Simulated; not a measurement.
# CH4FOSi: the cost of one run

Computed with an electronic-structure code, driven from Python. Level of theory: MP2/def2-SVPD.

### Step 1. Starting point

Bond lengths: C1–Si2 1.792 Å, Si2–O3 1.629 Å, Si2–F4 1.619 Å, C1–H5 1.095 Å, C1–H6 1.118 Å, C1–H7 1.123 Å, O3–H8 1.028 Å. Angles: C1–Si2–O3 111.8°, C1–Si2–F4 107.8°, O3–Si2–F4 103.4°, Si2–C1–H5 115.0°, Si2–C1–H6 114.9°, Si2–C1–H7 112.2°, H5–C1–H6 107.1°, H5–C1–H7 103.3°, H6–C1–H7 103.1°, Si2–O3–H8 116.8°.

The script holds or builds the structure itself.

### Step 2. Script

Contents of ip_ch4fosi.py:

```python
# -*- coding: utf-8 -*-
"""Removing and adding an electron on CH4FOSi at fixed geometry."""

import dft as az

BASIS = "def2-SVPD"
LEVEL = "mp2"


def single_point(molecule, charge=0, unpaired=0):
    calc = (
        molecule.calculation()
        .basis(gaussian=BASIS)
        .correlation(LEVEL)
    )
    if charge:
        calc = calc.charge(charge)
    if unpaired:
        calc = calc.spin("collinear", total=unpaired)
    report = calc.run(threads=1).report
    if report["published_state_doubts"]:
        print("  doubts:", report["published_state_doubts"])
    return report["free_energy_ev"]

GEOMETRY = """
C    -0.64510    0.82290   -0.01840
Si   -0.22900   -0.91500    0.10940
O     1.13330   -1.14780    0.97080
F     0.16790   -1.43980   -1.36990
H     0.10680    1.44390   -0.51680
H    -0.89100    1.31980    0.95250
H    -1.56940    0.99400   -0.63230
H     2.01870   -1.13500    0.44890
"""

system = az.Crystal.molecule()
for line in GEOMETRY.strip().splitlines():
    symbol, *xyz = line.split()
    system = system.atom(symbol, [float(v) for v in xyz])

# delta-SCF style differences, no relaxation
parent = single_point(system, 0, 1)
cation = single_point(system, 1, 0)
print(f"E(N)   = {parent:.5f} eV")
print(f"E(N-1) = {cation:.5f} eV  (0 unpaired)")
print(f"vertical ionisation energy {cation - parent:.3f} eV")
other = single_point(system, 1, 2)
print(f"to the state with 2 unpaired electrons: {other - parent:.3f} eV")
anion = single_point(system, -1, 0)
print(f"E(N+1) = {anion:.5f} eV  (0 unpaired)")
print(f"vertical electron affinity {parent - anion:.3f} eV" + ("" if anion < parent else " (unbound in this basis)"))
print(f"fundamental gap IP - EA = {cation + anion - 2 * parent:.3f} eV")
```

### Step 3. The input behind the calls

The package turns the script's settings into the engine's input (first run):

```yaml
crystal:
  periodic: [false, false, false]
  atoms:
    - { symbol: C, position_ang: [-0.6451, 0.8229, -0.0184] }
    - { symbol: Si, position_ang: [-0.229, -0.915, 0.1094] }
    - { symbol: O, position_ang: [1.1333, -1.1478, 0.9708] }
    - { symbol: F, position_ang: [0.1679, -1.4398, -1.3699] }
    - { symbol: H, position_ang: [0.1068, 1.4439, -0.5168] }
    - { symbol: H, position_ang: [-0.891, 1.3198, 0.9525] }
    - { symbol: H, position_ang: [-1.5694, 0.994, -0.6323] }
    - { symbol: H, position_ang: [2.0187, -1.135, 0.4489] }
basis:
  gaussian:
    orbitals: def2-SVPD
magnetization:
  spin_polarized: true
  initial_magnetization: 1.0
correlation:
  method: mp2
```

### Step 4. Running it

The run is started by

```sh
$ python ip_ch4fosi.py
```

Q: Estimate wall time and peak memory on 1 thread of AMD EPYC 9R45 (Zen 5), shared host.

About 11 s, with a peak of 0.47 GiB.
